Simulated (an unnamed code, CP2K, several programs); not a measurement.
Energy against volume for an ordered 4-atom cell of CuTlO2 on the zincblende lattice (R3m), at fixed shape and fractional coordinates, computed by several methods (PBE and r2SCAN, where shown, with plane waves in the unnamed code); the cell shown is that of r2SCAN. With free coordinates or axes held, a curve is too stiff, and on another method's shape its minimum isn't the method's own volume. Space group R3m (No. 160), trigonal; a = 3.441 Å, c = 16.994 Å in the conventional setting, 14.52 Å³ an atom. Cu is surrounded by 4 O at 2.02–2.07 Å; Tl is surrounded by 4 O at 2.23–2.25 Å; O is surrounded by 3 Cu at 2.02 Å and 1 Tl at 2.25 Å; O is surrounded by 1 Cu at 2.07 Å and 3 Tl at 2.23 Å. No spin polarisation. The prototype was imposed, so other structures may be more stable. Energies count from each curve's lowest point; fits are third-order Birch-Murnaghan.

```cif
data_structure
_symmetry_space_group_name_H-M 'R3m:H'
_symmetry_Int_Tables_number 160
_cell_length_a 3.4410
_cell_length_b 3.4410
_cell_length_c 16.9936
_cell_angle_alpha 90.000
_cell_angle_beta 90.000
_cell_angle_gamma 120.000
_cell_volume 174.25
loop_
_atom_site_label
_atom_site_type_symbol
_atom_site_symmetry_multiplicity
_atom_site_Wyckoff_symbol
_atom_site_fract_x
_atom_site_fract_y
_atom_site_fract_z
_atom_site_occupancy
Cu1 Cu 3 a 0.00000 0.00000 0.00799 1
Tl1 Tl 3 a 0.33333 0.66667 0.16059 1
O1 O 3 a 0.33333 0.66667 0.02848 1
O2 O 3 a 0.66667 0.33333 0.21961 1
```

light PBE (260 eV, its own mesh), on the shape of the cell shown:

| V (Å³/atom) | E (meV/atom) |
| --- | --- |
| 13.359 | 31.36 |
| 13.940 | 22.86 |
| 14.521 | 4.15 |
| 15.102 | 0.00 |
| 15.683 | 6.68 |
| 16.264 | 24.97 |

The points scatter about a smooth fit, as a low cutoff and a light mesh can make them, so no fit is quoted.

Task: r2SCAN, on the shape of its own relaxed cell, gives
```
V (Å³/atom)  E (meV/atom)
     13.650         21.14
     14.085          4.97
     14.521          0.00
     14.957          4.42
     15.392         16.72
```
What equilibrium volume and bulk modulus follow?

Result: V₀ = 14.52 Å³ an atom and B₀ = 115 GPa.

Task: PBE/DZVP (CP2K), on the shape of the cell shown, gives

| V (Å³/atom) | E (meV/atom) |
| --- | --- |
| 12.779 | 205.27 |
| 13.650 | 83.19 |
| 14.521 | 20.12 |
| 15.392 | 0.00 |
| 16.264 | 9.67 |

What equilibrium volume and bulk modulus follow?

Result: V₀ = 15.50 Å³ an atom and B₀ = 94 GPa.

Task: PBE, on the shape of its own relaxed cell, gives

| V (Å³/atom) | E (meV/atom) |
| --- | --- |
| 14.260 | 18.57 |
| 14.715 | 4.40 |
| 15.170 | 0.00 |
| 15.625 | 3.88 |
| 16.080 | 14.67 |

What equilibrium volume and bulk modulus follow?

Result: V₀ = 15.17 Å³ an atom and B₀ = 96 GPa.

PBE/SZV (CP2K), on the shape of the cell shown:

| V (Å³/atom) | E (meV/atom) |
| --- | --- |
| 12.779 | 334.80 |
| 13.650 | 166.53 |
| 14.521 | 66.19 |
| 15.392 | 15.60 |
| 16.264 | 0.00 |

The lowest point is an end point, so the minimum isn't bracketed.

Wall time of the runs with 4 atoms in the input, where recorded: PBE single point in the unnamed code (11 runs), 0.5 to 3 s each; r2SCAN single point in the unnamed code (5 runs), 5.8 to 6.2 s each. They ran on 2 threads of Intel Xeon 6975P-C (Granite Rapids). The times give a sense of scale. The hosts were shared, and the unnamed code was a development build.
